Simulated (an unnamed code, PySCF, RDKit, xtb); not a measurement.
**Which structure has the formula C2H2LiNa?**

Task: start from the formula C2H2LiNa, draw up candidate structures, narrow them down in stages, and characterise the one that lies lowest at 298.15 K.

Plan: many cheap relaxations first (GFN2-xTB), then density-functional screening, relaxation at PBE0-D3(BJ)/def2-SVP, vibrations and a final energy. The numbers are computed, not measured.

6 further runs of the same task are left out: 6 set aside as unsound or not needed.

## Step 1: Drawing up candidates

All bonding patterns within simple valence rules are listed by program: one Lewis structure each, at most two rings and one unusual centre or charged pair. O–O, O–halogen and N–halogen bonds and N–N–N chains are not drawn. That gives 15 candidates.

c233 [Li][CH2][C][Na] (triplet); c235 [Li]/[CH]=[CH]/[Na]; c307 [Na][C@@H]1[Li-][CH+]1; c344 [Li][C](=C)[Na]; c362 C=[C+][Li-][Na]; c402 [Li][Na-][C+]=C; c488 [Li][C@H]([CH])[Na] (triplet); c510 [Li][CH2][C][Na]; c554 [Li][C@H]([CH])[Na]; c555 [Li][C][CH2][Na] (triplet); c764 [Li][C@@H]1[CH+][Na-]1; c769 [Li]/[CH]=[CH]\[Na]; c774 [Na][C+]1[Li-][CH2]1; c905 [Li][C+]1[CH2][Na-]1; c908 [Li][C][CH2][Na].

Candidates are built by distance geometry, with a force field where one applies, in up to four conformers (letters a to d). 6 starts with atoms placed at random are added, to find patterns that the rules miss.

## Step 2: First filter: tight binding

All 21 starts are relaxed the same way. One of them, c769a (enumerated, embedded by distance geometry and UFF), in full:

Input file start.xyz:

```xyz
6
c769a
C     -0.564613     1.221880    -0.823620
C     -0.787925     1.349547     0.448897
Li    -1.986659     1.636067    -2.160945
Na    -2.827317     1.867229     1.187292
H      0.413036     1.017948    -1.162523
H     -0.024590     1.116072     1.195113
```

Launch:

```console
$ xtb start.xyz --gfn 2 --opt
```

The log of the run (excerpt; [...] marks lines left out):

```text
* xtb version 6.7.1
[...]
          :  # basis functions                  18          :
[...]
          :  # electrons                        12          :
[...]
          :  Hamiltonian                  GFN2-xTB          :
[...]
          :  net charge                          0          :
          :  unpaired electrons                  0          :
[...]
   *** convergence criteria satisfied after 40 iterations ***
[...]
   *** GEOMETRY OPTIMIZATION CONVERGED AFTER 42 ITERATIONS ***
[...]
   *** convergence criteria satisfied after 3 iterations ***
[...]
         ::                     SUMMARY                     ::
         :::::::::::::::::::::::::::::::::::::::::::::::::::::
         :: total energy              -5.684034628933 Eh    ::
         :: gradient norm              0.000521454367 Eh/a0 ::
         :: HOMO-LUMO gap              1.866317637413 eV    ::
         ::.................................................::
         :: SCC energy                -5.853873405887 Eh    ::
         :: -> isotropic ES            0.003040730691 Eh    ::
         :: -> anisotropic ES         -0.006040597640 Eh    ::
         :: -> anisotropic XC         -0.020301945783 Eh    ::
         :: -> dispersion             -0.001741434974 Eh    ::
         :: repulsion energy           0.169838776954 Eh    ::
         :: add. restraining           0.000000000000 Eh    ::
         :: total charge               0.000000000000 e     ::
         :::::::::::::::::::::::::::::::::::::::::::::::::::::
[...]
         6        2.0000           -0.2357375              -6.4147 (HOMO)
         7                         -0.1671516              -4.5484 (LUMO)
[...]
     #   Z          covCN         q      C6AA      α(0)
     1   6          2.616    -0.061    29.509     8.884
     2   6          2.613    -0.061    29.514     8.885
     3   3          2.383    -0.102    51.462    21.697
     4  11          0.971     0.128    78.368    28.819
     5   1          0.928     0.048     2.340     2.392
     6   1          0.928     0.048     2.339     2.392
[...]
     #   Z sym  total        # sym  WBO       # sym  WBO       # sym  WBO
 ---------------------------------------------------------------------------
     1   6      3.976 --     2      2.998     5      0.987
     2   6      3.976 --     1      2.998     6      0.987
     3   3      0.905 --     4      0.978
     4  11      0.999 --     3      0.978
     5   1      0.998 --     1      0.987
     6   1      0.998 --     2      0.987
 ---------------------------------------------------------------------------
[...]
molecular dipole:
                 x           y           z       tot (Debye)
 q only:       -0.688       0.188       0.073
   full:        1.320      -0.361      -0.142       3.497
molecular quadrupole (traceless):
[...]
          | TOTAL ENERGY               -5.684034628933 Eh   |
          | GRADIENT NORM               0.000521454367 Eh/α |
          | HOMO-LUMO GAP               1.866317637413 eV   |
           -------------------------------------------------
[...]
```

## Step 3: The minima found


```tsv
label	start	SMILES after	spin	energy (kcal/mol)	note
c745	random	[CH][C]1[Li][H][Na]1 ‡	singlet	0.0	H-bridged
c451	random	[CH][C]1[Li][H][Na]1 ‡	singlet	0.7	
c554a	drawn and random	[Na][Li]1[CH][CH]1 ‡	singlet	23.7	bonds changed
c362a	drawn and random	[CH2][C][Li][Na] ‡	singlet	44.2	
c510a	drawn	[CH2][C][Li][Na] ‡	singlet	44.2	bonds changed
c235a	drawn	[Na][CH]1[Li][CH]1 ‡	singlet	49.4	bonds changed
c272	random	[Li]12[CH]3[CH]1[Na]23 ‡	singlet	54.4	
c555a	drawn	[CH2][C][Li][Na] ‡	triplet	60.5	bonds changed
c488a	drawn	[Na][Li]1[CH][CH]1 ‡	triplet	65.9	bonds changed
```

‡ marks the bonded skeleton alone, with all bonds drawn single: no Lewis structure was assigned that passes a check against the bond lengths.

GFN2-xTB has no spin polarisation, so it can't rank spin states and is rough for open shells.

## Step 4: Single points on the low minima

A choice of the minima (the low ones first, few conformers of a pattern, up to a cap) and the lowest that fell apart get a single point at r2SCAN-D4/def2-SVP on the tight-binding geometry, and one at HF/STO-3G for comparison. The lowest singlets are also tried as triplets at the same geometry (label ending in t). The first, c745:

Input file input.yaml:

```yaml
crystal:
  periodic: [false, false, false]
  atoms:
    - {symbol: C, position_ang: [-0.490404, -0.862960, 1.583893]}
    - {symbol: C, position_ang: [0.090136, 0.129204, 1.197266]}
    - {symbol: Li, position_ang: [0.774973, 1.726401, 0.110126]}
    - {symbol: Na, position_ang: [-0.761616, 0.021451, -1.045710]}
    - {symbol: H, position_ang: [0.098458, 1.532697, -1.452822]}
    - {symbol: H, position_ang: [-0.917118, -1.700542, 2.087108]}
basis:
  gaussian: {orbitals: def2-SVP}
hamiltonian: {xc: {name: r2SCAN}, dispersion: d4}
scf: {lower_state_search: "off"}
```

Launch:

```console
$ dft run input.yaml --threads 1 --pin off --max-ram 2610MiB --events-out events.jsonl --progress --plain --runs-dir runs
```

The log of the run (excerpt; [...] marks lines left out):

```text
Warning: RAYON_NUM_THREADS=1 ignored (pool sized by the plan → 1); use --threads N
Functional definition: r2SCAN
  name "r2SCAN"
[...]
743 factors; their error is unknown
[...]
mean field -6720.03944430 eV, -246.9568945718 hartree, gradient 9.4e-6 eV, S^2 0.000000; 0 other end points of the search recorded, 0 dependent functions left out
reference -6720.03946517 eV, -246.9568953385 hartree; 14, 14 occupied and 48, 48 virtual orbitals, 743 factors
Total energy: -6720.06284449 eV, -246.9577545127 hartree
Checks for a lower state left out: stability, starts, cluster_reference, orbital_swaps, neighbouring_geometries, increment
```

Run time: 1.6 s. Hardware: 1 thread of Arm Neoverse V2, shared host.

Relative energies in kcal/mol, each column from its lowest structure that stays in one piece:

```tsv
label	SMILES	spin	GFN2-xTB	HF/STO-3G	r2SCAN-D4/def2-SVP
c745	[CH][C]1[Li][H][Na]1 ‡	singlet	0.0	0.0	0.0
c451	[CH][C]1[Li][H][Na]1 ‡	singlet	0.7	3.9	2.2
c362at	[CH2][C][Li][Na] ‡	triplet	–	–	33.9
c362a	[CH2][C][Li][Na] ‡	singlet	44.2	54.9	35.7
c554a	[Na][Li]1[CH][CH]1 ‡	singlet	23.7	28.9	38.1
c745t	[CH][C]1[Li][H][Na]1 ‡	triplet	–	–	104.1
c451t	[CH][C]1[Li][H][Na]1 ‡	triplet	–	–	104.2
```

‡ marks the bonded skeleton alone, with all bonds drawn single: no Lewis structure was assigned that passes a check against the bond lengths.

## Step 5: Refinement at PBE0-D3(BJ)/def2-SVP

3 candidates are relaxed at PBE0-D3(BJ)/def2-SVP (chosen among the lowest in one piece, with other spins of them). The first, c745:

Edit input.yaml of step 4 so:

```diff
@@ -1 +1,4 @@
+basis:
+  gaussian:
+    orbitals: def2-SVP
 crystal:
@@ -9,5 +12,8 @@
     - {symbol: H, position_ang: [-0.917118, -1.700542, 2.087108]}
-basis:
-  gaussian: {orbitals: def2-SVP}
-hamiltonian: {xc: {name: r2SCAN}, dispersion: d4}
-scf: {lower_state_search: "off"}
+hamiltonian:
+  xc: pbe0
+  dispersion: d3bj
+scf:
+  lower_state_search: "off"
+relax:
+  f_tol: 0.003
```

Launch:

```console
$ dft run input.yaml --threads 1 --pin off --max-ram 2610MiB --events-out events.jsonl --progress --plain --runs-dir runs
```

The log of the run (excerpt; [...] marks lines left out):

```text
Warning: RAYON_NUM_THREADS=1 ignored (pool sized by the plan → 1); use --threads N
[...]
Functional definition: PBE0
  name "PBE0"
[...]
722 factors; integrals over basis functions are off by at most 3.7e-4 eV
[...]
mean field -6716.34323127 eV, -246.8210612481 hartree, gradient 4.9e-6 eV, S^2 0.000000; 0 other end points of the search recorded, 0 dependent functions left out
[...]
reference -6716.34327571 eV, -246.8210628815 hartree; 14, 14 occupied and 48, 48 virtual orbitals, 722 factors
relax step   1: F+E_penalty+E_count = -6716.44254147 eV  Δ(F+E_penalty+E_count) = +0.000e0 eV  max|allowed force component| = 2.231e0 eV/Å  Δτ_max = 0.0000 Å  (12 SCF iters, accepted)
[...]
relax step   3: F+E_penalty+E_count = -6716.64538375 eV  Δ(F+E_penalty+E_count) = -1.785e-2 eV  max|allowed force component| = 1.029e-1 eV/Å  Δτ_max = 0.0697 Å  (17 SCF iters, accepted)
[...]
relax step   9: F+E_penalty+E_count = -6716.64775943 eV  Δ(F+E_penalty+E_count) = -1.623e-6 eV  max|allowed force component| = 4.838e-4 eV/Å  Δτ_max = 0.0003 Å  (8 SCF iters, accepted)
Total energy: -6716.64780385 eV, -246.8322540843 hartree
Atom 0 at    -0.479895    -0.872232     1.633529 Å, force     0.000201     0.000450    -0.000142 eV/Å
Atom 1 at     0.067958     0.146917     1.193042 Å, force    -0.000018    -0.000002     0.000033 eV/Å
Atom 2 at     0.771010     1.706284     0.121266 Å, force     0.000034     0.000024    -0.000106 eV/Å
Atom 3 at    -0.844006    -0.071648    -1.051526 Å, force     0.000060     0.000069    -0.000033 eV/Å
Atom 4 at     0.189297     1.674779    -1.528061 Å, force    -0.000054    -0.000057     0.000061 eV/Å
Atom 5 at    -0.909935    -1.737850     2.111611 Å, force    -0.000223    -0.000484     0.000187 eV/Å
Dipole moment:    -0.344053    -0.351550    -0.304506 e Å
Checks for a lower state left out: stability, starts, cluster_reference, orbital_swaps, neighbouring_geometries, increment
```

It took 12 s on 1 thread of Arm Neoverse V2, shared host.

Energy change by step (eV): 0.0000, -0.1850, -0.2028, -0.2035, -0.2048, -0.2052, -0.2052, -0.2052, -0.2052.

After the run. Bond lengths: C1–C2 1.238 Å, C2–Li3 2.019 Å, C2–Na4 2.433 Å, Li3–H5 1.749 Å, Na4–H5 2.084 Å, C1–H6 1.078 Å. Angles: C1–C2–Li3 168.2°, C1–C2–Na4 95.1°, Li3–C2–Na4 73.1°, Li3–H5–Na4 88.0°, C2–C1–H6 174.3°, C2–Li3–H5 111.8°, C2–Na4–H5 87.1°.

## Step 6: After refinement

```tsv
label	spin	r2SCAN-D4/def2-SVP (kcal/mol)	PBE0-D3(BJ)/def2-SVP, relaxed (kcal/mol)	time	note
c745	singlet	0.0	0.0	12 s	
c451	singlet	2.2	0.0	16 s	same minimum as c745
c362at	triplet	33.9	25.8	84 s	rearranged to [CH2][C]1[Li][Na]1 ‡
```

‡ marks the bonded skeleton alone, with all bonds drawn single: no Lewis structure was assigned that passes a check against the bond lengths.

c745: Bond lengths: C1–C2 1.238 Å, C2–Li3 2.019 Å, C2–Na4 2.433 Å, Li3–H5 1.749 Å, Na4–H5 2.084 Å, C1–H6 1.078 Å. Angles: C1–C2–Li3 168.2°, C1–C2–Na4 95.1°, Li3–C2–Na4 73.1°, Li3–H5–Na4 88.0°, C2–C1–H6 174.3°, C2–Li3–H5 111.8°, C2–Na4–H5 87.1°.

c451: Bond lengths: C1–C2 1.238 Å, C2–Li3 2.019 Å, C2–Na4 2.432 Å, C1–H5 1.078 Å, Li3–H6 1.749 Å, Na4–H6 2.084 Å. Angles: C1–C2–Li3 168.2°, C1–C2–Na4 95.1°, Li3–C2–Na4 73.2°, Li3–H6–Na4 88.0°, C2–C1–H5 174.3°, C2–Li3–H6 111.8°, C2–Na4–H6 87.1°.

c362at: Bond lengths: C1–C2 1.328 Å, C2–Li3 1.944 Å, C2–Na4 2.487 Å, C1–H5 1.106 Å, C1–H6 1.106 Å. Angles: C1–C2–Li3 175.5°, C1–C2–Na4 104.3°, Li3–C2–Na4 80.2°, C2–C1–H5 123.0°, C2–C1–H6 123.0°, H5–C1–H6 114.0°.

## Step 7: Harmonic analysis of the finalists

The lowest few in one piece go on as finalists. Harmonic vibrations at PBE0-D3(BJ)/def2-SVP test each finalist and give the zero-point energy and the thermal terms. The first, c745:

Input file input.yaml:

```yaml
crystal:
  periodic: [false, false, false]
  atoms:
    - {symbol: C, position_ang: [-0.479895, -0.872232, 1.633529]}
    - {symbol: C, position_ang: [0.067958, 0.146917, 1.193042]}
    - {symbol: Li, position_ang: [0.771010, 1.706284, 0.121266]}
    - {symbol: Na, position_ang: [-0.844006, -0.071648, -1.051526]}
    - {symbol: H, position_ang: [0.189297, 1.674779, -1.528061]}
    - {symbol: H, position_ang: [-0.909935, -1.737850, 2.111611]}
basis:
  gaussian: {orbitals: def2-SVP}
scf: {lower_state_search: "off"}
phonons: {}
hamiltonian: {xc: pbe0, dispersion: d3bj}
```

Launch:

```console
$ dft run input.yaml --threads 1 --pin off --max-ram 2610MiB --events-out events.jsonl --progress --plain --runs-dir runs
```

The log of the run (excerpt; [...] marks lines left out):

```text
Warning: RAYON_NUM_THREADS=1 ignored (pool sized by the plan → 1); use --threads N
[... 2 set-up lines as earlier in the session ...]
[...]
724 factors; integrals over basis functions are off by at most 4.7e-4 eV
[...]
mean field -6716.54902058 eV, -246.8286238658 hartree, gradient 5.3e-6 eV, S^2 0.000000; 0 other end points of the search recorded, 0 dependent functions left out
[...]
reference -6716.54906500 eV, -246.8286254982 hartree; 14, 14 occupied and 48, 48 virtual orbitals, 724 factors
[...]
724 factors; integrals over basis functions are off by at most 4.7e-4 eV
[...]
mean field -6716.54892698 eV, -246.8286204260 hartree, gradient 8.6e-7 eV, S^2 0.000000; 0 other end points of the search recorded, 0 dependent functions left out
[...]
reference -6716.54897140 eV, -246.8286220584 hartree; 14, 14 occupied and 48, 48 virtual orbitals, 724 factors
[...]
724 factors; integrals over basis functions are off by at most 4.7e-4 eV
[...]
reference -6716.54902920 eV, -246.8286241827 hartree; 14, 14 occupied and 48, 48 virtual orbitals, 724 factors
Total energy: -6716.64780551 eV, -246.8322541453 hartree
Atom 0 at    -0.479895    -0.872232     1.633529 Å, force     0.000221     0.000478    -0.000138 eV/Å
Atom 1 at     0.067958     0.146917     1.193042 Å, force    -0.000031    -0.000020     0.000031 eV/Å
Atom 2 at     0.771010     1.706284     0.121266 Å, force     0.000023     0.000010    -0.000112 eV/Å
Atom 3 at    -0.844006    -0.071648    -1.051526 Å, force     0.000067     0.000084    -0.000044 eV/Å
Atom 4 at     0.189297     1.674779    -1.528061 Å, force    -0.000053    -0.000060     0.000071 eV/Å
Atom 5 at    -0.909935    -1.737850     2.111611 Å, force    -0.000227    -0.000493     0.000192 eV/Å
Dipole moment:    -0.344053    -0.351549    -0.304506 e Å
Vibrations: 140.23 150.48 271.84 359.47 426.56 521.90 695.54 715.86 850.67 1047.60 2009.22 3432.76 cm⁻¹, zero-point energy 0.658488 eV
Checks for a lower state left out: stability, starts, cluster_reference, orbital_swaps, neighbouring_geometries, increment
```

It took 38 s on 1 thread of Arm Neoverse V2, shared host.

## Step 8: Thermal terms of the finalists

At 298.15 K and 1 atm, ideal gas, rigid rotor and harmonic oscillator:

```tsv
label	SMILES	spin	point group	lowest mode (cm⁻¹)	zero-point (kcal/mol)	G − E (kcal/mol)
c745	[CH][C]1[Li][H][Na]1 ‡	singlet	Cs	140	15.2	-2.4
c362at	[CH2][C]1[Li][Na]1 ‡	triplet	Cs	104	17.8	-0.9
```

‡ marks the bonded skeleton alone, with all bonds drawn single: no Lewis structure was assigned that passes a check against the bond lengths.

## Step 9: Energies at the top level

Each finalist gets a single point at CCSD(T)/def2-TZVPP.

c745, CCSD(T)/def2-TZVPP:

Edit input.yaml of step 7 so:

```diff
@@ -1 +1,3 @@
+basis:
+  gaussian: {orbitals: def2-TZVPP}
 crystal:
@@ -9,6 +11,2 @@
     - {symbol: H, position_ang: [-0.909935, -1.737850, 2.111611]}
-basis:
-  gaussian: {orbitals: def2-SVP}
-scf: {lower_state_search: "off"}
-phonons: {}
-hamiltonian: {xc: pbe0, dispersion: d3bj}
+correlation: {method: ccsd_t, frozen_orbitals: {Li: 0, H: 0, C: 1, Na: 1}}
```

Launch:

```console
$ dft run input.yaml --threads 1 --pin off --max-ram 2610MiB --events-out events.jsonl --progress --plain --runs-dir runs
```

The log of the run (excerpt; [...] marks lines left out):

```text
Warning: RAYON_NUM_THREADS=1 ignored (pool sized by the plan → 1); use --threads N
Functional definition: HF
  name "HF"
[...]
966 factors; integrals over basis functions are off by at most 1.3e-3 eV
[...]
mean field -6699.09701511 eV, -246.1872744944 hartree, gradient 1.3e-6 eV, S^2 0.000000; 0 other end points of the search recorded, 0 dependent functions left out
3 core orbitals not correlated: weight in the atoms' cores, before any rotation towards them, 1.000 or more for the frozen orbitals, at most 0.000 for the correlated occupied ones
reference -6699.09701511 eV, -246.1872744944 hartree; 11, 11 occupied and 127, 127 virtual orbitals, 966 factors
second order -14.60602270 eV of doubles, -0.00000000 eV of singles
cycle   1  -14.83603997 eV  change   -2.3e-1 eV  update   8.8e-2
[...]
cycle   9  -15.29942382 eV  change    1.1e-5 eV  update   1.9e-5
perturbative correction -0.57119564 eV, -0.0209910526 hartree
Total energy: -6714.96763457 eV, -246.7705090019 hartree
```

Wall time 24 s (1 thread of Arm Neoverse V2, shared host); peak memory 0.92 GiB.

## Step 10: c362at at CCSD(T)/def2-TZVPP

Input file input.yaml:

```yaml
crystal:
  periodic: [false, false, false]
  atoms:
    - {symbol: C, position_ang: [-0.219106, 1.777914, -0.660816]}
    - {symbol: C, position_ang: [-0.863341, 1.057695, 0.250808]}
    - {symbol: Li, position_ang: [-1.672211, -0.020950, 1.651310]}
    - {symbol: Na, position_ang: [-3.250411, 1.190999, -0.435565]}
    - {symbol: H, position_ang: [0.200009, 1.341233, -1.586957]}
    - {symbol: H, position_ang: [-0.015796, 2.858759, -0.540272]}
basis:
  gaussian: {orbitals: def2-TZVPP}
magnetization: {spin_polarized: true, initial_magnetization: 2}
correlation: {method: ccsd_t, frozen_orbitals: {Li: 0, H: 0, C: 1, Na: 1}}
scf: {omitted_lower_state_checks: [cluster_reference]}
```

Launch:

```console
$ dft run input.yaml --threads 1 --pin off --max-ram 2610MiB --events-out events.jsonl --progress --plain --runs-dir runs
```

The log of the run (excerpt; [...] marks lines left out):

```text
Warning: RAYON_NUM_THREADS=1 ignored (pool sized by the plan → 1); use --threads N
[... 2 set-up lines as earlier in the session ...]
[...]
972 factors; integrals over basis functions are off by at most 8.9e-4 eV
[...]
mean field -6698.38133878 eV, -246.1609738741 hartree, gradient 5.0e-6 eV, S^2 2.114032; 4 other end points of the search recorded, 0 dependent functions left out
3 core orbitals not correlated: weight in the atoms' cores, before any rotation towards them, 1.000 or more for the frozen orbitals, at most 0.000 for the correlated occupied ones
reference -6698.38133878 eV, -246.1609738741 hartree; 12, 10 occupied and 126, 128 virtual orbitals, 972 factors
second order -13.46465714 eV of doubles, -0.00000000 eV of singles
cycle   1  -14.00884551 eV  change   -5.4e-1 eV  update   8.6e-2
[...]
cycle  12  -14.48005721 eV  change    1.6e-5 eV  update   2.1e-5
perturbative correction -0.49609736 eV, -0.0182312417 hartree
Total energy: -6713.35749334 eV, -246.7113374033 hartree
Checks for a lower state left out: cluster_reference
```

Wall time 1.9 min (1 thread of Arm Neoverse V2, shared host); peak memory 2.2 GiB.

## Step 11: Putting it together

Energies in kcal/mol from c745; G adds the thermal terms to the CCSD(T)/def2-TZVPP energy.

```tsv
label	SMILES	spin	PBE0-D3(BJ)/def2-SVP	HF/def2-TZVPP	MP2/def2-TZVPP	CCSD(T)/def2-TZVPP	G	share at equilibrium	T1
c745	[CH][C]1[Li][H][Na]1 ‡	singlet	0.0	0.0	0.0	0.0	0.0	100.0 %	0.011
c362at	[CH2][C]1[Li][Na]1 ‡	triplet	25.8	16.5	42.8	37.1	38.7	< 0.1 %	0.027
```

‡ marks the bonded skeleton alone, with all bonds drawn single: no Lewis structure was assigned that passes a check against the bond lengths.

Lowest found: c745, `[CH][C]1[Li][H][Na]1` ‡, a singlet of point group Cs. Bond lengths: C1–C2 1.238 Å, C2–Li3 2.019 Å, C2–Na4 2.433 Å, Li3–H5 1.749 Å, Na4–H5 2.084 Å, C1–H6 1.078 Å. Angles: C1–C2–Li3 168.2°, C1–C2–Na4 95.1°, Li3–C2–Na4 73.1°, Li3–H5–Na4 88.0°, C2–C1–H6 174.3°, C2–Li3–H5 111.8°, C2–Na4–H5 87.1°.

```xyz
6

C    -0.4799   -0.8722    1.6335
C     0.0680    0.1469    1.1930
Li    0.7710    1.7063    0.1213
Na   -0.8440   -0.0716   -1.0515
H     0.1893    1.6748   -1.5281
H    -0.9099   -1.7378    2.1116
```

‡ marks the bonded skeleton alone, with all bonds drawn single: no Lewis structure was assigned that passes a check against the bond lengths.

(Part 1 of 2 ends here.)
